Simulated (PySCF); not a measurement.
# Sn2Cl4O2: NMR shieldings

Aim: compute the NMR shieldings of Sn2Cl4O2.

Computed with PySCF 2.14.0 and routines of our own; the level stands in each step. Atoms count from 0.

## (1) The starting structure

8 atoms, charge 0, multiplicity 1; geometry from: GFN2-xTB.

## (2) Geometry optimisation at PBE0-D3(BJ)/def2-SVP

What the job is given:

```
{"job": {"xc": "PBE0", "basis": "def2-SVP", "d3": "d3bj", "grid": 1, "maxiter": 30, "shake": 0.03, "kind": "geom"}, "charge": 0, "multiplicity": 1}
Sn     0.320730     1.376730     0.112860
Cl     2.255590     2.266950    -0.413440
Cl    -1.421570     2.834910     0.734400
O     -0.282250     0.161740    -1.282180
Sn    -0.266670    -1.473690    -0.133200
Cl    -2.286560    -2.259360     0.396890
Cl     1.388710    -2.853510    -0.754910
O      0.430250    -0.139430     1.255860
```

Launch:

```bash
$ OMP_NUM_THREADS=1 python heavy_run.py task.json out
```

One launch serves the whole session: the jobs run in the order shown.

Output:

```text
step   0  E = -2418.59448341  max force = 0.044810
step   1  E = -2418.61118541  max force = 0.009044
step   2  E = -2418.61249057  max force = 0.004215
step   3  E = -2418.61334440  max force = 0.001768
step   4  E = -2418.61345849  max force = 0.001544
step   5  E = -2418.61358507  max force = 0.001239
step   6  E = -2418.61356088  max force = 0.002781
step   7  E = -2418.61362970  max force = 0.002184
step   8  E = -2418.61370389  max force = 0.001503
step   9  E = -2418.61371844  max force = 0.000840
step  10  E = -2418.61373350  max force = 0.000554
step  11  E = -2418.61376210  max force = 0.000311
step  12  E = -2418.61377101  max force = 0.000202
optimisation converged
```

It took 4.1 min on 1 thread of Arm Neoverse V2, shared host; peak memory 0.72 GiB.

Relaxation path:

| step | energy from step 0 (eV) | largest force component (eV/Å) |
| --- | --- | --- |
| 0 | 0.0000 | 2.3042 |
| 1 | -0.4545 | 0.4651 |
| 2 | -0.4900 | 0.2167 |
| 3 | -0.5132 | 0.0909 |
| 4 | -0.5163 | 0.0794 |
| 5 | -0.5198 | 0.0637 |
| 6 | -0.5191 | 0.1430 |
| 7 | -0.5210 | 0.1123 |
| 8 | -0.5230 | 0.0773 |
| 9 | -0.5234 | 0.0432 |
| 10 | -0.5238 | 0.0285 |
| 11 | -0.5246 | 0.0160 |
| 12 | -0.5248 | 0.0104 |

Close pairs (by a distance rule), those that changed most:

| bond | before (Å) | after (Å) | change (Å) |
| --- | --- | --- | --- |
| Sn0–Cl1 | 2.194 | 2.308 | +0.114 |
| Sn0–O7 | 1.902 | 2.000 | +0.098 |
| Sn4–Cl5 | 2.231 | 2.308 | +0.077 |
| Sn4–Cl6 | 2.243 | 2.308 | +0.065 |
| Sn0–O3 | 1.946 | 2.000 | +0.054 |
| Sn4–O7 | 2.048 | 2.000 | -0.048 |
| Sn0–Cl2 | 2.355 | 2.308 | -0.047 |
| Sn0–Sn4 | 2.921 | 2.931 | +0.010 |

The end geometry stands in the next job.

| at the end point | value |
| --- | --- |
| point group (found at 0.08 Å tolerance) | D2h |
| rotational constants (GHz, main isotopes) | 0.927, 0.299, 0.239 |
| dipole moment (D) | 0.01 |

## (3) NMR shieldings: PBE0/pcSseg-1 Sn:us-x2c-TZVPall-2c Cl:us-pcSseg-1, spin–orbit

What the job is given:

```
{"job": {"kind": "hnmr", "xc": "PBE0", "basis": {"default": "pcSseg-1", "Sn": "us-x2c-TZVPall-2c", "Cl": "us-pcSseg-1"}, "rel": "so"}, "charge": 0, "multiplicity": 1}
Sn     0.217968     1.428727     0.174948
Cl     2.176230     2.590754    -0.202431
Cl    -1.367665     2.942866     0.896204
O     -0.362293     0.207728    -1.298874
Sn    -0.185197    -1.450409    -0.194783
Cl    -2.140572    -2.618645     0.175686
Cl     1.407890    -2.957915    -0.914255
O      0.391869    -0.228765     1.279786
```

Level: PBE0/pcSseg-1 Sn:us-x2c-TZVPall-2c Cl:us-pcSseg-1 GIAO NMR shielding, X2C with spin-orbit coupling, screened-nuclear two-electron part, Gaussian nuclei, gas phase.

Output:

```text
spin-free SCF
coarse grid: 51680 points
cycle   1  E = -14348.6104235672  dE =  6.057e-01  |g| = 1.242e+00  |ddm| = 2.379e+02
cycle   2  E = -14347.6832108169  dE =  9.272e-01  |g| = 2.449e+00  |ddm| = 2.985e+00
cycle   3  E = -14348.8863914809  dE = -1.203e+00  |g| = 2.717e-01  |ddm| = 2.085e+00
cycle   4  E = -14348.9001124826  dE = -1.372e-02  |g| = 1.578e-01  |ddm| = 4.200e-01
cycle   5  E = -14348.9053694698  dE = -5.257e-03  |g| = 2.293e-02  |ddm| = 1.477e-01
cycle   6  E = -14348.9054282895  dE = -5.882e-05  |g| = 4.875e-03  |ddm| = 1.817e-02
cycle   7  E = -14348.9054311776  dE = -2.888e-06  |g| = 3.250e-03  |ddm| = 5.558e-03
cycle   8  E = -14348.9054330497  dE = -1.872e-06  |g| = 9.598e-04  |ddm| = 2.784e-03
final grid: 97488 points
cycle   9  E = -14348.9019752809  dE = -6.355e-07  |g| = 3.022e-03  |ddm| = 2.990e-03
cycle  10  E = -14348.9019670730  dE =  8.208e-06  |g| = 6.994e-03  |ddm| = 6.448e-03
cycle  11  E = -14348.9019764738  dE = -9.401e-06  |g| = 6.167e-04  |ddm| = 5.082e-03
cycle  12  E = -14348.9019765317  dE = -5.789e-08  |g| = 2.844e-04  |ddm| = 6.230e-04
cycle  13  E = -14348.9019765468  dE = -1.513e-08  |g| = 2.169e-05  |ddm| = 2.828e-04
cycle  14  E = -14348.9019765468  dE = -3.638e-12  |g| = 8.048e-06  |ddm| = 1.911e-05
converged SCF energy = -14348.9019765468
two-component SCF
cycle   1  E = -14347.6039628284  dE = -1.435e+04  |FDS-SDF| = 6.310e+01
cycle   2  E = -14350.5562321128  dE = -2.952e+00  |FDS-SDF| = 4.557e-01
cycle   3  E = -14350.5571016808  dE = -8.696e-04  |FDS-SDF| = 1.235e-02
cycle   4  E = -14350.5571140572  dE = -1.238e-05  |FDS-SDF| = 6.056e-03
cycle   5  E = -14350.5571163218  dE = -2.265e-06  |FDS-SDF| = 2.516e-03
cycle   6  E = -14350.5571173669  dE = -1.045e-06  |FDS-SDF| = 1.072e-03
cycle   7  E = -14350.5571176906  dE = -3.237e-07  |FDS-SDF| = 3.589e-04
cycle   8  E = -14350.5571177583  dE = -6.774e-08  |FDS-SDF| = 1.277e-04
cycle   9  E = -14350.5571177688  dE = -1.052e-08  |FDS-SDF| = 4.045e-05
converged, E = -14350.5571177688

Field gradients (au) and densities at the nuclei (bohr^-3)
atom        Vxx        Vyy        Vzz        centre      nuclear mean
  0 Sn     0.3800     0.9937    -1.3737     174461.495     173251.057
  1 Cl    -1.2922    -1.4762     2.7684       3266.823       3266.722
  2 Cl    -1.2909    -1.4748     2.7657       3266.823       3266.722
  3 O     -0.0562    -1.0945     1.1507        282.805        282.805
  4 Sn     0.3768     0.9960    -1.3727     174461.496     173251.058
  5 Cl    -1.2926    -1.4767     2.7693       3266.824       3266.723
  6 Cl    -1.2907    -1.4744     2.7651       3266.822       3266.721
  7 O     -0.0570    -1.0942     1.1512        282.805        282.804
without picture change
  0 Sn                          -1.5223                    356104.455
  4 Sn                          -1.5213                    356104.458

Core orbital energies (eV)
atom   shell        mean    spread
  0 Sn 1s       -29056.516   0.000
  0 Sn 2s        -4411.752   0.000
  0 Sn 3s         -863.412   0.000
  0 Sn 4s         -142.919   0.000
  0 Sn 2p1/2     -4117.899   0.000
  0 Sn 2p3/2     -3887.723   0.013
  0 Sn 3p1/2      -743.857   0.000
  0 Sn 3p3/2      -701.373   0.040
  0 Sn 4p1/2      -102.687   0.000
  0 Sn 4p3/2       -95.027   0.050
  0 Sn 3d3/2      -490.562   0.038
  0 Sn 3d5/2      -481.956   0.049
  0 Sn 4d3/2       -31.681   0.022
  0 Sn 4d5/2       -30.631   0.103
  1 Cl 1s        -2778.081   0.000
  1 Cl 2s         -261.889   0.000
  1 Cl 3s          -23.759   0.000
  1 Cl 2p1/2      -199.555   0.000
  1 Cl 2p3/2      -197.874   0.125
  2 Cl 1s        -2778.076   0.000
  2 Cl 2s         -261.884   0.000
  2 Cl 3s          -23.756   0.000
  2 Cl 2p1/2      -199.551   0.000
  2 Cl 2p3/2      -197.869   0.125
  4 Sn 1s       -29056.517   0.000
  4 Sn 2s        -4411.753   0.000
  4 Sn 3s         -863.413   0.000
  4 Sn 4s         -142.920   0.000
  4 Sn 2p1/2     -4117.900   0.000
  4 Sn 2p3/2     -3887.724   0.013
  4 Sn 3p1/2      -743.858   0.000
  4 Sn 3p3/2      -701.374   0.039
  4 Sn 4p1/2      -102.688   0.000
  4 Sn 4p3/2       -95.028   0.050
  4 Sn 3d3/2      -490.563   0.038
  4 Sn 3d5/2      -481.958   0.049
  4 Sn 4d3/2       -31.682   0.022
  4 Sn 4d5/2       -30.632   0.103
  5 Cl 1s        -2778.086   0.000
  5 Cl 2s         -261.894   0.000
  5 Cl 3s          -23.765   0.000
  5 Cl 2p1/2      -199.560   0.000
  5 Cl 2p3/2      -197.879   0.125
  6 Cl 1s        -2778.075   0.000
  6 Cl 2s         -261.882   0.000
  6 Cl 3s          -23.754   0.000
  6 Cl 2p1/2      -199.549   0.000
  6 Cl 2p3/2      -197.867   0.125

Shielding tensors (ppm)
atom      isotropic    diamagn.    paramagn.     s11        s22        s33       span
  0 Sn     3573.00     4740.12    -1167.12    3450.44    3586.30    3682.26     231.82
  1 Cl      873.68     1129.90     -256.23     749.11     785.19    1086.73     337.63
  2 Cl      873.60     1129.93     -256.33     749.18     784.99    1086.63     337.45
  3 O        69.62      397.55     -327.93    -130.15     115.48     223.54     353.68
  4 Sn     3572.96     4740.11    -1167.15    3450.18    3586.53    3682.17     231.99
  5 Cl      873.99     1129.91     -255.92     749.78     785.43    1086.76     336.97
  6 Cl      873.34     1129.90     -256.56     748.82     784.62    1086.58     337.75
  7 O        69.78      397.55     -327.76    -129.98     115.64     223.69     353.67
```

Run time: 20 min. Hardware: 1 thread of Arm Neoverse V2, shared host; peak memory 2.6 GiB.

Key values:

| quantity | value |
| --- | --- |
| energy from spin-orbit coupling | -1.6551 Eh |

Orbitals, density, ELF and potential are computed afterwards from the orbital file.

Frontier orbitals at PBE0/us-x2c-TZVPall-2c+us-pcSseg-1+pcSseg-1, with the share of their density that lies nearest to each atom:

| orbital | energy (eV) | lies on |
| --- | --- | --- |
| HOMO | -9.38 | O3, O7 about 46 % each |
| LUMO | -3.73 | Sn0, Sn4 about 19 % each; O3, O7 about 11 % each; 4 Cl atoms about 10 % each |

ELF in a plane through or near 6 of the atoms.

Values, 10 rows by 14 columns:
```
0.00 0.00 0.00 0.00 0.00 0.00 0.00 0.00 0.00 0.00 0.00 0.00 0.00 0.00
0.00 0.00 0.07 0.25 0.30 0.06 0.00 0.00 0.00 0.20 0.30 0.15 0.02 0.00
0.00 0.17 0.66 0.79 0.89 0.52 0.03 0.00 0.17 0.79 0.81 0.81 0.34 0.02
0.00 0.38 0.87 0.63 0.57 0.38 0.03 0.01 0.10 0.76 0.63 0.61 0.63 0.08
0.00 0.10 0.40 0.58 0.24 0.52 0.16 0.16 0.29 0.36 0.55 0.54 0.24 0.01
0.00 0.00 0.04 0.18 0.29 0.62 0.26 0.17 0.63 0.62 0.21 0.08 0.01 0.00
0.00 0.35 0.82 0.63 0.77 0.24 0.10 0.06 0.14 0.54 0.57 0.87 0.57 0.05
0.00 0.32 0.83 0.54 0.67 0.49 0.03 0.00 0.14 0.82 0.46 0.60 0.54 0.06
0.00 0.06 0.34 0.75 0.76 0.36 0.01 0.00 0.09 0.62 0.79 0.60 0.14 0.00
0.00 0.00 0.00 0.04 0.04 0.00 0.00 0.00 0.00 0.01 0.05 0.02 0.00 0.00
```
The map spans 10.9 Å across and 8.9 Å up, centred on the molecule. Atoms in the plane (x, y in Å): Sn0 (1.5, 0.0), Cl1 (2.8, 1.9), Cl2 (2.8, -1.9), Sn4 (-1.5, 0.0), Cl5 (-2.8, -1.9), Cl6 (-2.8, 1.9).

log10 of the density (e/Å³) in the same plane.

Ten even steps from ' ' (-4.0) to '@' (2.2):
```
          ........                    ........          
      ....::::::::::..            ..::::::::::....      
    ..::------------::....    ....::------------::..    
  ..::--==++++++++==--::::....::::--==++++++++==--::..  
..::--==++********++==--::....::--==++********++==--::  
..::--==++**%%%%**++==----::::----==++**%%%%**++==--::..
..::--==++**@@@@****++==--------==++****@@@@**++==--::..
..::--==++********++++============++++********++==--::..
  ..----==++++++**####**++++++++**####**++++++==----..  
  ..::----====++**%%@@##**++++**##@@%%**++====----::..  
  ..::----==++++**%%@@##**++++**##@@%%**++====----::..  
  ..----==++++++**####**++++++++**####**++++++==----..  
..::--==++********++++============++++********++==--::..
..::--==++**@@@@****++==--------==++****@@@@**++==--::..
..::--==++**%%%%**++==----::::----==++**%%%%**++==--::..
..::--==++********++==--::....::--==++********++==--::  
  ..::--==++++++++==--::::....::::--==++++++++==--::..  
    ..::------------::..      ....::------------::..    
      ....::::::::::..            ..::::::::::....      
            ......                    ......            
```
The map spans 10.9 Å across and 8.9 Å up, centred on the molecule. Atoms in the plane (x, y in Å): Sn0 (1.5, 0.0), Cl1 (2.8, 1.9), Cl2 (2.8, -1.9), Sn4 (-1.5, 0.0), Cl5 (-2.8, -1.9), Cl6 (-2.8, 1.9).

On the surface of density 0.002 e/bohr³ the electrostatic potential runs from -1.00 V near O3 to 2.65 V near Sn0.

## (4) NMR shieldings: PBE0/pcSseg-1 Sn:us-x2c-TZVPall-2c Cl:us-pcSseg-1, spin-free

Settings changed since step 3:

```diff
@@ -1,2 +1,2 @@
-{"job": {"kind": "hnmr", "xc": "PBE0", "basis": {"default": "pcSseg-1", "Sn": "us-x2c-TZVPall-2c", "Cl": "us-pcSseg-1"}, "rel": "so"}, "charge": 0, "multiplicity": 1}
+{"job": {"kind": "hnmr", "xc": "PBE0", "basis": {"default": "pcSseg-1", "Sn": "us-x2c-TZVPall-2c", "Cl": "us-pcSseg-1"}, "rel": "sf"}, "charge": 0, "multiplicity": 1}
 Sn     0.217968     1.428727     0.174948
```

With the program's defaults for keys left out, this is: PBE0/pcSseg-1 Sn:us-x2c-TZVPall-2c Cl:us-pcSseg-1 GIAO NMR shielding, spin-free X2C, Gaussian nuclei, gas phase.

Output:

```text
spin-free SCF
coarse grid: 51680 points
cycle   1  E = -14348.6104235672  dE =  6.057e-01  |g| = 1.242e+00  |ddm| = 2.379e+02
cycle   2  E = -14347.6832108169  dE =  9.272e-01  |g| = 2.449e+00  |ddm| = 2.985e+00
cycle   3  E = -14348.8863914809  dE = -1.203e+00  |g| = 2.717e-01  |ddm| = 2.085e+00
cycle   4  E = -14348.9001124826  dE = -1.372e-02  |g| = 1.578e-01  |ddm| = 4.200e-01
cycle   5  E = -14348.9053694698  dE = -5.257e-03  |g| = 2.293e-02  |ddm| = 1.477e-01
cycle   6  E = -14348.9054282895  dE = -5.882e-05  |g| = 4.875e-03  |ddm| = 1.817e-02
cycle   7  E = -14348.9054311776  dE = -2.888e-06  |g| = 3.250e-03  |ddm| = 5.558e-03
cycle   8  E = -14348.9054330497  dE = -1.872e-06  |g| = 9.598e-04  |ddm| = 2.784e-03
final grid: 97488 points
cycle   9  E = -14348.9019752809  dE = -6.355e-07  |g| = 3.022e-03  |ddm| = 2.990e-03
cycle  10  E = -14348.9019670730  dE =  8.208e-06  |g| = 6.994e-03  |ddm| = 6.448e-03
cycle  11  E = -14348.9019764738  dE = -9.401e-06  |g| = 6.167e-04  |ddm| = 5.082e-03
cycle  12  E = -14348.9019765317  dE = -5.789e-08  |g| = 2.844e-04  |ddm| = 6.230e-04
cycle  13  E = -14348.9019765468  dE = -1.513e-08  |g| = 2.169e-05  |ddm| = 2.828e-04
cycle  14  E = -14348.9019765468  dE = -3.638e-12  |g| = 8.048e-06  |ddm| = 1.911e-05
converged SCF energy = -14348.9019765468
check of the scalar solution
cycle   1  E = -14348.9019765470  dE = -1.435e+04  |FDS-SDF| = 5.730e+00
cycle   2  E = -14348.9036748670  dE = -1.698e-03  |FDS-SDF| = 3.321e-03
cycle   3  E = -14348.9036748684  dE = -1.412e-09  |FDS-SDF| = 1.099e-04
cycle   4  E = -14348.9036748683  dE =  1.128e-10  |FDS-SDF| = 7.248e-05
converged, E = -14348.9036748683

Field gradients (au) and densities at the nuclei (bohr^-3)
atom        Vxx        Vyy        Vzz        centre      nuclear mean
  0 Sn     0.3807     0.9920    -1.3727     174361.005     173150.567
  1 Cl    -1.2911    -1.4749     2.7660       3266.838       3266.737
  2 Cl    -1.2897    -1.4735     2.7632       3266.837       3266.736
  3 O     -0.0568    -1.0924     1.1492        282.804        282.803
  4 Sn     0.3774     0.9944    -1.3718     174361.007     173150.569
  5 Cl    -1.2914    -1.4754     2.7668       3266.838       3266.737
  6 Cl    -1.2896    -1.4731     2.7627       3266.837       3266.736
  7 O     -0.0576    -1.0921     1.1497        282.804        282.803
without picture change
  0 Sn                          -1.5226                    356116.857
  4 Sn                          -1.5216                    356116.860

Core orbital energies (eV)
atom   shell        mean    spread
  0 Sn 1s       -29058.039   0.000
  0 Sn 2s        -4412.053   0.000
  0 Sn 3s         -863.483   0.000
  0 Sn 4s         -142.934   0.000
  0 Sn 2p        -3961.708   0.021
  0 Sn 3p         -715.058   0.065
  0 Sn 4p          -97.491   0.079
  0 Sn 3d         -485.426   0.055
  0 Sn 4d          -31.055   0.155
  1 Cl 1s        -2778.079   0.000
  1 Cl 2s         -261.887   0.000
  1 Cl 3s          -23.759   0.000
  1 Cl 2p         -198.433   0.200
  2 Cl 1s        -2778.074   0.000
  2 Cl 2s         -261.883   0.000
  2 Cl 3s          -23.756   0.000
  2 Cl 2p         -198.428   0.200
  4 Sn 1s       -29058.040   0.000
  4 Sn 2s        -4412.055   0.000
  4 Sn 3s         -863.484   0.000
  4 Sn 4s         -142.935   0.000
  4 Sn 2p        -3961.709   0.021
  4 Sn 3p         -715.059   0.065
  4 Sn 4p          -97.492   0.079
  4 Sn 3d         -485.427   0.055
  4 Sn 4d          -31.056   0.155
  5 Cl 1s        -2778.084   0.000
  5 Cl 2s         -261.892   0.000
  5 Cl 3s          -23.765   0.000
  5 Cl 2p         -198.438   0.200
  6 Cl 1s        -2778.073   0.000
  6 Cl 2s         -261.881   0.000
  6 Cl 3s          -23.754   0.000
  6 Cl 2p         -198.426   0.200

Shielding tensors (ppm)
atom      isotropic    diamagn.    paramagn.     s11        s22        s33       span
  0 Sn     2605.34     5137.13    -2531.79    2450.72    2661.36    2703.94     253.22
  1 Cl      832.26     1148.77     -316.52     702.45     735.63    1058.69     356.23
  2 Cl      832.20     1148.80     -316.61     702.55     735.45    1058.59     356.03
  3 O        58.60      397.02     -338.42    -141.26     104.85     212.22     353.48
  4 Sn     2605.28     5137.13    -2531.84    2450.45    2661.58    2703.81     253.36
  5 Cl      832.57     1148.78     -316.21     703.14     735.87    1058.70     355.56
  6 Cl      831.93     1148.77     -316.84     702.19     735.06    1058.54     356.35
  7 O        58.76      397.02     -338.26    -141.09     105.01     212.37     353.47
```

Run time: 5.9 min. Hardware: 1 thread of Arm Neoverse V2, shared host; peak memory 2.1 GiB.

## (5) Shieldings side by side

| run | Sn4 | Sn0 | Cl1 | Cl5 | Cl6 | Cl2 | O3 | time |
| --- | --- | --- | --- | --- | --- | --- | --- | --- |
| step 3, PBE0/pcSseg-1 Sn:us-x2c-TZVPall-2c Cl:us-pcSseg-1, spin–orbit | 3573.0 | 3573.0 | 873.7 | 874.0 | 873.3 | 873.6 | 69.6 | 20 min |
| step 4, PBE0/pcSseg-1 Sn:us-x2c-TZVPall-2c Cl:us-pcSseg-1, spin-free | 2605.3 | 2605.3 | 832.3 | 832.6 | 831.9 | 832.2 | 58.6 | 5.9 min |

## (6) What came out

| quantity | value |
| --- | --- |
| point group | D2h |
| rotational constants (main isotopes) | 0.93, 0.30, 0.24 GHz |
| energy from spin-orbit coupling (step 3, PBE0/pcSseg-1 Sn:us-x2c-TZVPall-2c Cl:us-pcSseg-1, spin–orbit) | -1.6551 Eh |
| shieldings (step 3, PBE0/pcSseg-1 Sn:us-x2c-TZVPall-2c Cl:us-pcSseg-1, spin–orbit) | Sn0 3573.0, Cl1 873.7, Cl2 873.6, O3 69.6, Sn4 3573.0, Cl5 874.0, Cl6 873.3, O7 69.8 ppm |
| surface potential, least and greatest | -1.00 V and 2.65 V |
| shieldings (step 4, PBE0/pcSseg-1 Sn:us-x2c-TZVPall-2c Cl:us-pcSseg-1, spin-free) | Sn0 2605.3, Cl1 832.3, Cl2 832.2, O3 58.6, Sn4 2605.3, Cl5 832.6, Cl6 831.9, O7 58.8 ppm |

The start was shaken at random, so part of the energy gained undoes that. Relaxing lowered the energy by 0.525 eV in 12 steps; the close pair that moved most is Sn0–Cl1, from 2.194 to 2.308 Å. No frequency check was run at this level, so the end point may be a saddle. A contracted two-component basis is stiff near heavy nuclei, so the absolute shieldings of the heavy atoms from it are rough. Sn4 (with its equivalent atoms) moves most between the runs, by 968 ppm; the labels say what changes from run to run.
